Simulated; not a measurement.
**CuMo2: a trial structure relaxed**

Aim: relax CuMo2 from this start, cadmium chloride type (R-3m, No. 166), and see where it ends.

Computed with an electronic-structure code (DFT PBE, scalar-relativistic, plane waves, PAW, unless a step's input says otherwise).

### Step 1. The starting structure

Symmetry: R-3m, No. 166, trigonal system. Conventional cell: a = 3.221 Å, b = 3.221 Å, c = 14.591 Å, α = 90.00°, β = 90.00°, γ = 120.00°. Cu (site symmetry -3m) is surrounded by 6 Mo at 2.22 Å. Around Mo (site symmetry 3m) lie 3 Cu at 2.22 Å.

Coordinates:

```xyz
3
Lattice="1.6103 0.9297 4.8636 -1.6103 0.9297 4.8636 0.0000 -1.8594 4.8636" Properties=species:S:1:pos:R:3 pbc="T T T"
Cu    0.0000    0.0000    0.0000
Mo    0.0000    0.0000   10.9430
Mo    0.0000    0.0000    3.6477
```

### Step 2. Quick check of gap, pressure and forces

input.yaml

```yaml
crystal:
  lattice:
    - [1.6103184464, 0.9297177885, 4.8635736482]
    - [-1.6103184464, 0.9297177885, 4.8635736482]
    - [0.0, -1.859435577, 4.8635736482]
  atoms:
    - { symbol: Cu, position: [0.0, 0.0, 0.0] }
    - { symbol: Mo, position: [0.75, 0.75, 0.75] }
    - { symbol: Mo, position: [0.25, 0.25, 0.25] }
basis:
  ecutwfc: 420
kpoints:
  mp_grid: { grid: [6, 6, 6] }
hamiltonian:
  xc: pbe
scf:
  occupations: { method: gaussian, width: 0.1 }
  lower_state_search: "off"
output:
  forces: true
  stress: true
  eigenvalues: true
```

Command:

```
$ dft run input.yaml --threads 1 --pin off --max-ram 2560MiB --backend cpu --events-out ev --progress --plain --runs-dir out
```

Log (excerpt; [...] marks lines left out):

```text
Warning: RAYON_NUM_THREADS=1 ignored (pool sized by the plan → 1); use --threads N
[...]
Pseudopotentials: kind: paw
Pseudopotential: Cu, paw, valence charge 19, recommended cutoff 420 eV (normal), Cu.paw
Pseudopotential: Mo, paw, valence charge 14, recommended cutoff 420 eV (normal), Mo.paw
Functional definition: PBE
[...]
Crystal: 3 atoms, lattice volume = 43.689 Å³
Basis set: ecut = 420 eV, 881 PW (Γ), FFT grids on a1−a3, a2−a3, a3, exchange–correlation on 48×48×72 points (8 copies of the dense FFT grid, shifted against one another)
Bands: 29, of which v1, the nominal top of the filled ones, is band 24 counted from 1 (23 counted from 0)
Symmetry: 12 space group operations
[...]
SCF iter   7: F=-16531.595161 eV  HF=-16531.595161 eV  |F-HF|=3.42e-8  |Δ(HF+E_count)|=   2.54e-7  Δρ=1.42e-5  dr2=9.81e-8  ethr=2.13e-10  ⟨swp⟩=7.1  Hψ=3568  notcnv=0
[...]
SCF converged after 7 iterations
Free energy (F): -16531.595161 eV
[...]
E sigma→0 (E₀):  -16531.579849 eV
Entropy (-TS):   -0.030623 eV (-10.208 meV/atom)
Fermi energy:    19.439322 eV
[...]
--- Forces (eV/Å), atoms counted from 1 ---
  atom   1  Cu     0.00000000     0.00000000     0.00000000
  atom   2  Mo     0.00000000     0.00000000     5.83077180
  atom   3  Mo     0.00000000    -0.00000000    -5.83077180
[...]
--- Stress (GPa, compression-positive) ---
       45.664153       0.000000       0.000000
        0.000000      45.664153       0.000000
        0.000000       0.000000      37.603028
  P = ⅓ Tr σ = 42.9771 GPa (429.771 kbar)
--- Band table (eV; the first three rows and the last of 32) ---
[...]
```

Wall time 2.1 s (1 thread of Arm Neoverse V2, shared host); peak memory 0.33 GiB.

Read-out: pressure 43.0 GPa, largest force 5.83 eV/Å, gap on this mesh none (metal). Stress or forces are large, so a loose relaxation on a coarse mesh comes first.

[end of part 1 of 4]
